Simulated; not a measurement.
# PbW: from a guess to a relaxed structure

Aim: relax a trial structure of PbW and see where it ends.

Computed with an electronic-structure code (DFT PBE, scalar-relativistic, plane waves, PAW, unless a step's input says otherwise).

1 further run of the same task is left out (it didn't finish).

## (1) The structure to begin with

The structure is cubic, space group F-43m (No. 216). Conventional cell: a = 6.182 Å, b = 6.182 Å, c = 6.182 Å, α = 90.00°, β = 90.00°, γ = 90.00°. Pb (site symmetry -43m) is surrounded by 4 W at 2.68 Å. W (site symmetry -43m) is surrounded by 4 Pb at 2.68 Å.

As a file:

```cif
data_structure
_symmetry_space_group_name_H-M 'P 1'
_symmetry_Int_Tables_number 1
_cell_length_a 4.3713
_cell_length_b 4.3713
_cell_length_c 4.3713
_cell_angle_alpha 60.000
_cell_angle_beta 60.000
_cell_angle_gamma 60.000
_cell_volume 59.06
loop_
_atom_site_label
_atom_site_type_symbol
_atom_site_fract_x
_atom_site_fract_y
_atom_site_fract_z
_atom_site_occupancy
Pb1 Pb 0.75000 0.75000 0.75000 1
W1 W 0.00000 0.00000 0.00000 1
```

Recipe of the guess: species swapped into a database cell of InSb (F-43m, No. 216), with W on the In sites and Pb on the Sb sites. The dimensions are guesses.

## (2) A first look at the guess

input.yaml

```yaml
crystal:
  lattice:
    - [0.0, 3.09099539, 3.09099539]
    - [3.09099539, 0.0, 3.09099539]
    - [3.09099539, 3.09099539, 0.0]
  atoms:
    - { symbol: Pb, position: [0.75, 0.75, 0.75] }
    - { symbol: W, position: [0.0, 0.0, 0.0] }
basis:
  ecutwfc: 420
kpoints:
  mp_grid: { grid: [6, 6, 6] }
hamiltonian:
  xc: pbe
scf:
  occupations: { method: gaussian, width: 0.1 }
  lower_state_search: "off"
output:
  forces: true
  stress: true
  eigenvalues: true
```

The run is started by

```
> dft run input.yaml --threads 1 --pin off --max-ram 2560MiB --backend cpu --events-out ev --progress --plain --runs-dir out
```

Log (excerpt; [...] marks lines left out):

```text
[...]
SCF converged after 6 iterations
Free energy (F): -22285.924191 eV
[...]
E sigma→0 (E₀):  -22285.907523 eV
Entropy (-TS):   -0.033336 eV (-16.668 meV/atom)
Fermi energy:    10.351467 eV
[...]
--- Forces (eV/Å), atoms counted from 1 ---
  atom   1  Pb     0.00000000    -0.00000000    -0.00000000
  atom   2  W     -0.00000000     0.00000000    -0.00000000
[...]
--- Stress (GPa, compression-positive) ---
        5.044501       0.000000      -0.000000
        0.000000       5.044501       0.000000
       -0.000000       0.000000       5.044501
  P = ⅓ Tr σ = 5.0445 GPa (50.445 kbar)
--- Band table (eV; the first three rows and the last of 16) ---
  k-point 0: bands = ["-63.7113", "-27.9938", "-27.9938", "-27.9938", "-6.0669", "-6.0669", "-6.0669", "-5.9984", "-5.9984", "0.2928", "8.2602", "8.2602", "8.2602", "10.3709", "10.3709", "13.8366", "17.4765", "17.4765"]
[...]
```

Run time: 1.3 s. Hardware: 1 thread of Arm Neoverse V2, shared host; peak memory 0.31 GiB.

Read-out: pressure 5.0 GPa, largest force 0.00 eV/Å, gap on this mesh none (metal). A cheap, loose relaxation comes first.

## (3) Rough relaxation on the coarse mesh

input.yaml, as its differences from that of step 2:

```diff
@@ -21 +21,6 @@
   eigenvalues: true
+relax:
+  adjacent_minimum: "off"
+  f_tol: 0.04
+  max_steps: 70
+  cell: { stress_tol: 0.4 }
```

The run is started by

```
> dft run input.yaml --threads 1 --pin off --max-ram 2560MiB --backend cpu --events-out ev --progress --plain --runs-dir out
```

Log:

```text
Warning: RAYON_NUM_THREADS=1 ignored (pool sized by the plan → 1); use --threads N
Engine: dft, aarch64-unknown-linux-gnu
Pseudopotentials: kind: paw
Pseudopotential: Pb, paw, valence charge 14, recommended cutoff 420 eV (normal), Pb.paw
Pseudopotential: W, paw, valence charge 14, recommended cutoff 420 eV (normal), W.paw
Functional definition: PBE
  parameter kappa = 0.804
  parameter beta = 0.06672455060314922
  exchange = pbe_x(kappa = kappa, mu = beta*pi^2/3)
  correlation = pbe_c(beta = beta)
Crystal: 2 atoms, lattice volume = 59.064 Å³
Basis set: ecut = 420 eV, 1139 PW (Γ), exchange–correlation on 60×60×60 points (8 copies of the dense FFT grid, shifted against one another)
Bands: 18, of which v1, the nominal top of the filled ones, is band 14 counted from 1 (13 counted from 0)
Symmetry: 24 space group operations
Space group: F-43m (ITA 216), of the structure as read, at distance tolerance 3.9e-5 Å
k-points: 16 of 216 (time reversal used)
Non-local potential: Pb, projectors of the file, l = 0: 2, l = 1: 2, l = 2: 2, l = 3: 2
Non-local potential: W, projectors of the file, l = 0: 3, l = 1: 2, l = 2: 2, l = 3: 1
PAW form: soft (Blöchl's): semilocal exchange-correlation on the pseudo side does not see the compensation charge
PAW one-centre angular grid: Pb, 590 points (default); XC on 64 Gauss nodes
PAW one-centre angular grid: W, 590 points (default); XC on 64 Gauss nodes
Initial density: superposition of atomic densities (neutral atoms: chi_scale 0, normalization atom), corrected by the library's trained network
Initial wavefunctions: pseudopotential atomic-orbital guess
Functional: x = pbe(κ = 0.804, μ = 0.2195149727645171), c = pbe(β = 0.06672455060314922)
SCF iter   1: F=—  HF=-22285.925030 eV  |F-HF|=—  |Δ(HF+E_count)|=         —  Δρ=5.48e-3  dr2=1.46e-2  ethr=1.77e-3  ⟨swp⟩=6.2  Hψ=1522  notcnv=0
preconditioner: auto → LDOS  [metal: Δε(μ)=0.011 eV  Ē_g=11.625 eV  σ=0.100 eV  W_gap=0.06  n_scr=14 (ndim 8)  ℏωp=21.6 eV  f_vac=0.015  D(μ)=6.57/eV (n_scr^D=88)  β→1.0]
SCF iter   2: F=—  HF=-22285.924500 eV  |F-HF|=—  |Δ(HF+E_count)|=   5.30e-4  Δρ=1.85e-3  dr2=3.34e-3  ethr=5.22e-5  ⟨swp⟩=1.5  Hψ=436  notcnv=0
preconditioner: auto → Kerker (q_TF=auto, 2.409 Å⁻¹)  [metal: Δε(μ)=0.004 eV  Ē_g=11.660 eV  σ=0.100 eV  W_gap=0.02  n_scr=14 (ndim 8)  ℏωp=21.6 eV  f_vac=0.008  D(μ)=6.61/eV (n_scr^D=88)  β→0.5]
SCF iter   3: F=—  HF=-22285.924063 eV  |F-HF|=—  |Δ(HF+E_count)|=   4.36e-4  Δρ=6.74e-4  dr2=1.33e-4  ethr=1.19e-5  ⟨swp⟩=2.0  Hψ=370  notcnv=0
SCF iter   4: F=—  HF=-22285.924175 eV  |F-HF|=—  |Δ(HF+E_count)|=   1.12e-4  Δρ=1.89e-4  dr2=8.10e-6  ethr=4.75e-7  ⟨swp⟩=2.1  Hψ=382  notcnv=0
SCF iter   5: F=—  HF=-22285.924190 eV  |F-HF|=—  |Δ(HF+E_count)|=   1.51e-5  Δρ=3.80e-5  dr2=7.56e-7  ethr=2.89e-8  ⟨swp⟩=2.1  Hψ=386  notcnv=0
SCF iter   6: F=-22285.924191 eV  HF=-22285.924191 eV  |F-HF|=1.25e-8  |Δ(HF+E_count)|=   6.98e-7  Δρ=8.04e-6  dr2=6.81e-8  ethr=3.57e-10  ⟨swp⟩=7.1  Hψ=1450  notcnv=0
SCF 1 converged in 6 iterations: F = -22285.924191 eV  dr2 = 6.81e-8
relax step   1: F+E_penalty+E_count = -22285.92419081 eV  Δ(F+E_penalty+E_count) = +0.000e0 eV  max|allowed force component| = 2.220e-16 eV/Å  Δτ_max = 0.0000 Å  P = +5.045 GPa  Ω = 59.064 Å³  (6 SCF iters, dr2 threshold 1.00e-7 eV, accepted)
Crystal: 2 atoms, lattice volume = 67.973 Å³
Basis set: ecut = 420 eV, 1363 PW (Γ), exchange–correlation on 60×60×60 points (8 copies of the dense FFT grid, shifted against one another)
Initial density: handed on by an earlier stage of this run
Initial wavefunctions: those handed on with the density
iter 1 solved again at ethr=1.11e-4 eV; its pass at ethr=3.10e-3 eV (dr2=3.10e-2 eV) is discarded
SCF iter   1: F=—  HF=-22285.919784 eV  |F-HF|=—  |Δ(HF+E_count)|=         —  Δρ=5.12e-3  dr2=3.20e-2  ethr=1.11e-4  ⟨swp⟩=1.0  Hψ=1931  notcnv=0
preconditioner: auto → LDOS  [metal: Δε(μ)=0.030 eV  Ē_g=11.191 eV  σ=0.100 eV  W_gap=0.17  n_scr=14 (ndim 8)  ℏωp=20.1 eV  f_vac=0.025  D(μ)=7.74/eV (n_scr^D=112)  β→1.0]
SCF iter   2: F=—  HF=-22285.916126 eV  |F-HF|=—  |Δ(HF+E_count)|=   3.66e-3  Δρ=1.40e-3  dr2=1.20e-3  ethr=1.11e-4  ⟨swp⟩=2.1  Hψ=385  notcnv=0
SCF iter   3: F=—  HF=-22285.916587 eV  |F-HF|=—  |Δ(HF+E_count)|=   4.60e-4  Δρ=5.80e-4  dr2=4.22e-4  ethr=4.27e-6  ⟨swp⟩=2.0  Hψ=437  notcnv=0
SCF iter   4: F=—  HF=-22285.916557 eV  |F-HF|=—  |Δ(HF+E_count)|=   2.97e-5  Δρ=2.67e-4  dr2=7.43e-5  ethr=1.51e-6  ⟨swp⟩=2.0  Hψ=391  notcnv=0
SCF iter   5: F=—  HF=-22285.916552 eV  |F-HF|=—  |Δ(HF+E_count)|=   4.92e-6  Δρ=4.58e-5  dr2=2.75e-6  ethr=2.65e-7  ⟨swp⟩=2.6  Hψ=430  notcnv=0
SCF iter   6: F=—  HF=-22285.916552 eV  |F-HF|=—  |Δ(HF+E_count)|=   4.70e-8  Δρ=1.78e-5  dr2=3.63e-7  ethr=9.81e-9  ⟨swp⟩=2.2  Hψ=342  notcnv=0
SCF iter   7: F=-22285.916552 eV  HF=-22285.916552 eV  |F-HF|=3.38e-9  |Δ(HF+E_count)|=   1.82e-8  Δρ=4.09e-6  dr2=7.66e-9  ethr=7.14e-10  ⟨swp⟩=5.6  Hψ=1151  notcnv=0
SCF 2 converged in 7 iterations: F = -22285.916552 eV  dr2 = 7.66e-9
relax step   2: F+E_penalty+E_count = -22285.91655217 eV  Δ(F+E_penalty+E_count) = +7.639e-3 eV  max|allowed force component| = 2.452e-16 eV/Å  Δτ_max = 0.0000 Å  P = -4.029 GPa  Ω = 67.973 Å³  energy of the carried Pulay correction = -1.212e-3 eV  (7 SCF iters, dr2 threshold 2.00e-7 eV, rejected (line search))
Crystal: 2 atoms, lattice volume = 63.259 Å³
Basis set: ecut = 420 eV, 1243 PW (Γ), exchange–correlation on 60×60×60 points (8 copies of the dense FFT grid, shifted against one another)
iter 1 solved again at ethr=1.66e-5 eV; its pass at ethr=3.10e-3 eV (dr2=4.64e-3 eV) is discarded
SCF iter   1: F=—  HF=-22285.983402 eV  |F-HF|=—  |Δ(HF+E_count)|=         —  Δρ=2.25e-3  dr2=4.66e-3  ethr=1.66e-5  ⟨swp⟩=1.8  Hψ=1838  notcnv=0
preconditioner: auto → Kerker (q_TF=auto, 2.382 Å⁻¹)  [metal: Δε(μ)=0.016 eV  Ē_g=11.273 eV  σ=0.100 eV  W_gap=0.09  n_scr=14 (ndim 8)  ℏωp=20.9 eV  f_vac=0.008  D(μ)=7.21/eV (n_scr^D=112)]
SCF iter   2: F=—  HF=-22285.982867 eV  |F-HF|=—  |Δ(HF+E_count)|=   5.35e-4  Δρ=1.13e-3  dr2=5.95e-4  ethr=1.66e-5  ⟨swp⟩=2.1  Hψ=325  notcnv=0
SCF iter   3: F=—  HF=-22285.982982 eV  |F-HF|=—  |Δ(HF+E_count)|=   1.15e-4  Δρ=4.91e-4  dr2=1.19e-4  ethr=2.13e-6  ⟨swp⟩=2.1  Hψ=329  notcnv=0
SCF iter   4: F=—  HF=-22285.983041 eV  |F-HF|=—  |Δ(HF+E_count)|=   5.83e-5  Δρ=9.56e-5  dr2=1.31e-5  ethr=4.23e-7  ⟨swp⟩=2.2  Hψ=355  notcnv=0
SCF iter   5: F=—  HF=-22285.983053 eV  |F-HF|=—  |Δ(HF+E_count)|=   1.29e-5  Δρ=3.76e-5  dr2=1.73e-6  ethr=4.68e-8  ⟨swp⟩=2.0  Hψ=356  notcnv=0
SCF iter   6: F=—  HF=-22285.983051 eV  |F-HF|=—  |Δ(HF+E_count)|=   1.92e-6  Δρ=8.67e-6  dr2=7.32e-8  ethr=6.17e-9  ⟨swp⟩=2.0  Hψ=365  notcnv=0
SCF iter   7: F=—  HF=-22285.983052 eV  |F-HF|=—  |Δ(HF+E_count)|=   5.72e-8  Δρ=2.72e-6  dr2=8.88e-9  ethr=2.61e-10  ⟨swp⟩=2.0  Hψ=373  notcnv=0
SCF iter   8: F=—  HF=-22285.983052 eV  |F-HF|=—  |Δ(HF+E_count)|=   1.80e-9  Δρ=1.05e-6  dr2=1.75e-9  ethr=4.57e-12  ⟨swp⟩=5.8  Hψ=1190  notcnv=0
SCF iter   9: F=-22285.983052 eV  HF=-22285.983052 eV  |F-HF|=9.09e-11  |Δ(HF+E_count)|=  2.66e-10  Δρ=3.77e-7  dr2=1.46e-10  ethr=4.57e-12  ⟨swp⟩=4.8  Hψ=912  notcnv=0
SCF 3 converged in 9 iterations: F = -22285.983052 eV  dr2 = 1.46e-10
relax step   3: F+E_penalty+E_count = -22285.98305154 eV  Δ(F+E_penalty+E_count) = -5.886e-2 eV  max|allowed force component| = 2.267e-16 eV/Å  Δτ_max = 0.0000 Å  P = -0.164 GPa  Ω = 63.259 Å³  energy of the carried Pulay correction = -6.062e-4 eV  (9 SCF iters, accepted)
Initial wavefunctions: pseudopotential atomic-orbital guess (no wavefunctions were taken with the density)
iter 1 solved again at ethr=1.56e-8 eV; its pass at ethr=3.10e-3 eV (dr2=4.36e-6 eV) is discarded
SCF iter   1: F=—  HF=-22285.983463 eV  |F-HF|=—  |Δ(HF+E_count)|=         —  Δρ=1.72e-4  dr2=1.54e-6  ethr=1.56e-8  ⟨swp⟩=3.5  Hψ=2445  notcnv=0
preconditioner: auto → LDOS  [metal: Δε(μ)=0.016 eV  Ē_g=11.309 eV  σ=0.100 eV  W_gap=0.09  n_scr=14 (ndim 8)  ℏωp=20.9 eV  f_vac=0.011  D(μ)=7.14/eV (n_scr^D=112)  β→1.0]
SCF iter   2: F=—  HF=-22285.983650 eV  |F-HF|=—  |Δ(HF+E_count)|=   1.87e-4  Δρ=2.00e-5  dr2=1.59e-7  ethr=5.51e-9  ⟨swp⟩=2.0  Hψ=488  notcnv=0
SCF iter   3: F=—  HF=-22285.983650 eV  |F-HF|=—  |Δ(HF+E_count)|=   9.88e-8  Δρ=5.57e-6  dr2=1.66e-8  ethr=5.69e-10  ⟨swp⟩=2.0  Hψ=499  notcnv=0
SCF iter   4: F=-22285.983650 eV  HF=-22285.983650 eV  |F-HF|=3.20e-10  |Δ(HF+E_count)|=   2.73e-8  Δρ=1.10e-6  dr2=9.81e-10  ethr=4.57e-12  ⟨swp⟩=4.2  Hψ=1322  notcnv=0
SCF 4 converged in 4 iterations: F = -22285.983650 eV  dr2 = 9.81e-10
relax step   4: F+E_penalty+E_count = -22285.98364975 eV  Δ(F+E_penalty+E_count) = -5.982e-4 eV  max|allowed force component| = 2.128e-16 eV/Å  Δτ_max = 0.0000 Å  P = -0.168 GPa  Ω = 63.259 Å³  stress off target by 1.68e-1 GPa  SCF on the basis re-selected at this cell (its energy is not comparable with the rows above)  (4 SCF iters)
basis re-selected at this cell: Δ(F+E_penalty+E_count) = -5.982e-4 eV, ΔP = -0.004 GPa vs the last step (what re-selecting the basis moved, of the pressure what is left beyond the Pulay correction that the steps carried, after the strain that the cell walked since its last selection, with what the two solves' SCF thresholds leave and, on support functions, any second-order correction that the steps lacked; it is no measure of the basis error at this ecutwfc). This SCF's stress stands 1.68e-1 GPa from its target on what of the cell is left free (relax.cell.stress_tol is 4.00e-1 GPa) and its largest allowed force component is 2.13e-16 eV/Å (relax.f_tol is 4.00e-2 eV/Å): within both
SCF converged after 4 iterations
Free energy (F): -22285.983650 eV
Harris-Foulkes:  -22285.983650 eV  (|F-HF|=3.20e-10)
Internal energy: -22285.947961 eV  (E = F + TS)
E sigma→0 (E₀):  -22285.965805 eV
Entropy (-TS):   -0.035689 eV (-17.844 meV/atom)
Fermi energy:    9.387838 eV
--- Per-component energies (eV) ---
  E_band       = -308.525261
  E_kinetic    = 738.004196
  E_local      = -2470.455653  (includes V_loc(G=0)·N_el)
  E_nonlocal   = 354.843726
  E_hartree    = 951.194735
  E_xc         = -481.643146
  E_vxc        = -363.706768  (∫ρ·V_xc dr)
  E_paw        = -18974.201413  (= ΣΔE_a)
  E_vpaw       = -469.602030  (= ΣTr[D̂ρ^β])
  E_aug_tail   = -0.000010  (compensation charges beyond the density's cutoff)
  E_ewald      = -2403.690394
  E_smearing   = -0.035689  (= −TS)
  E_closure    = 0.000000  (closes the sum)
  Σ components = -22285.983650   (vs F -22285.983650, Δ=0.00e0)
--- Forces (eV/Å), atoms counted from 1 ---
  atom   1  Pb    -0.00000000    -0.00000000    -0.00000000
  atom   2  W      0.00000000     0.00000000     0.00000000
  max |Σ_I F_I| component: 1.11e-16 eV/Å
--- Stress (GPa, compression-positive) ---
       -0.168293      -0.000000      -0.000000
       -0.000000      -0.168293      -0.000000
       -0.000000      -0.000000      -0.168293
  P = ⅓ Tr σ = -0.1683 GPa (-1.683 kbar)
--- Band table (eV; the first three rows and the last of 16) ---
  k-point 0: bands = ["-64.7248", "-28.9808", "-28.9808", "-28.9808", "-6.9204", "-6.9204", "-6.9204", "-6.8569", "-6.8569", "-0.3329", "7.4518", "7.4518", "7.4518", "9.4063", "9.4063", "12.4955", "15.9819", "15.9819"]
  k-point 1: bands = ["-64.7247", "-28.9822", "-28.9809", "-28.9809", "-6.9292", "-6.9216", "-6.9216", "-6.8533", "-6.8533", "-0.0908", "7.0383", "7.5532", "7.5532", "9.3534", "9.3534", "12.4793", "13.9435", "14.9608"]
  k-point 2: bands = ["-64.7247", "-28.9848", "-28.9811", "-28.9811", "-6.9472", "-6.9216", "-6.9216", "-6.8482", "-6.8482", "0.4751", "6.3732", "7.7064", "7.7064", "9.4025", "9.4025", "10.5190", "13.7210", "13.7210"]
  k-point 15: bands = ["-64.7246", "-28.9859", "-28.9828", "-28.9818", "-6.9614", "-6.9314", "-6.9206", "-6.8518", "-6.8318", "1.2588", "6.1170", "7.5022", "8.6847", "8.9200", "9.5197", "9.5425", "10.4779", "11.3681"]
--- Relaxed structure (3 steps of the walk, 2 accepted, 1 SCFs on fresh bases) ---
  F+E_penalty+E_count = -22285.98364975 eV   max|allowed force component| = 2.128e-16 eV/Å   (the final SCF, on the basis selected at the relaxed cell)
  cell:  # Å, volume = 63.2587 Å³
    - [4.891557151579766e-33, 3.162496411297, 3.162496411297]
    - [3.162496411297, 1.9362413725003242e-33, 3.162496411297]
    - [3.162496411297, 3.162496411297, 1.1209818472370297e-33]
  atoms:
    - { symbol: Pb, position: [0.75, 0.75, 0.75] }
    - { symbol: W, position: [-2.0769252849939687e-35, 2.0769252849939687e-35, -3.1153879274909497e-34] }
```

Run time: 6.5 s. Hardware: 1 thread of Arm Neoverse V2, shared host; peak memory 0.33 GiB.

Relaxation path:

```
step  energy from step 1 (eV/cell)  largest force component (eV/Å)  pressure (GPa)  volume (Å³)
   1                        0.0000                          0.0000            5.04        59.06
   2                        0.0076                          0.0000           -4.03        67.97
   3                       -0.0589                          0.0000           -0.16        63.26
   4                       -0.0595                          0.0000           -0.17        63.26
```

Step 1 is the start. Step 4 repeats the geometry before it on a plane-wave basis chosen anew for that cell, so its energy need not be comparable with the rows above. Step 2 was tried and not accepted.

Lengths and angles in the start's conventional setting:

|  | before | after | change |
| --- | --- | --- | --- |
| a (Å) | 6.182 | 6.325 | +2.3 % |
| b (Å) | 6.182 | 6.325 | +2.3 % |
| c (Å) | 6.182 | 6.325 | +2.3 % |
| volume (Å³/atom) | 29.53 | 31.63 | +7.1 % |
| shortest distance (Å) | 2.677 | 2.739 | +2.3 % |
| space group (0.01 Å) | F-43m | F-43m | same |

Forces and stress were held to the start's 24 operations: a distortion of lower symmetry was not tested.

(Continued in part 2 of 2.)
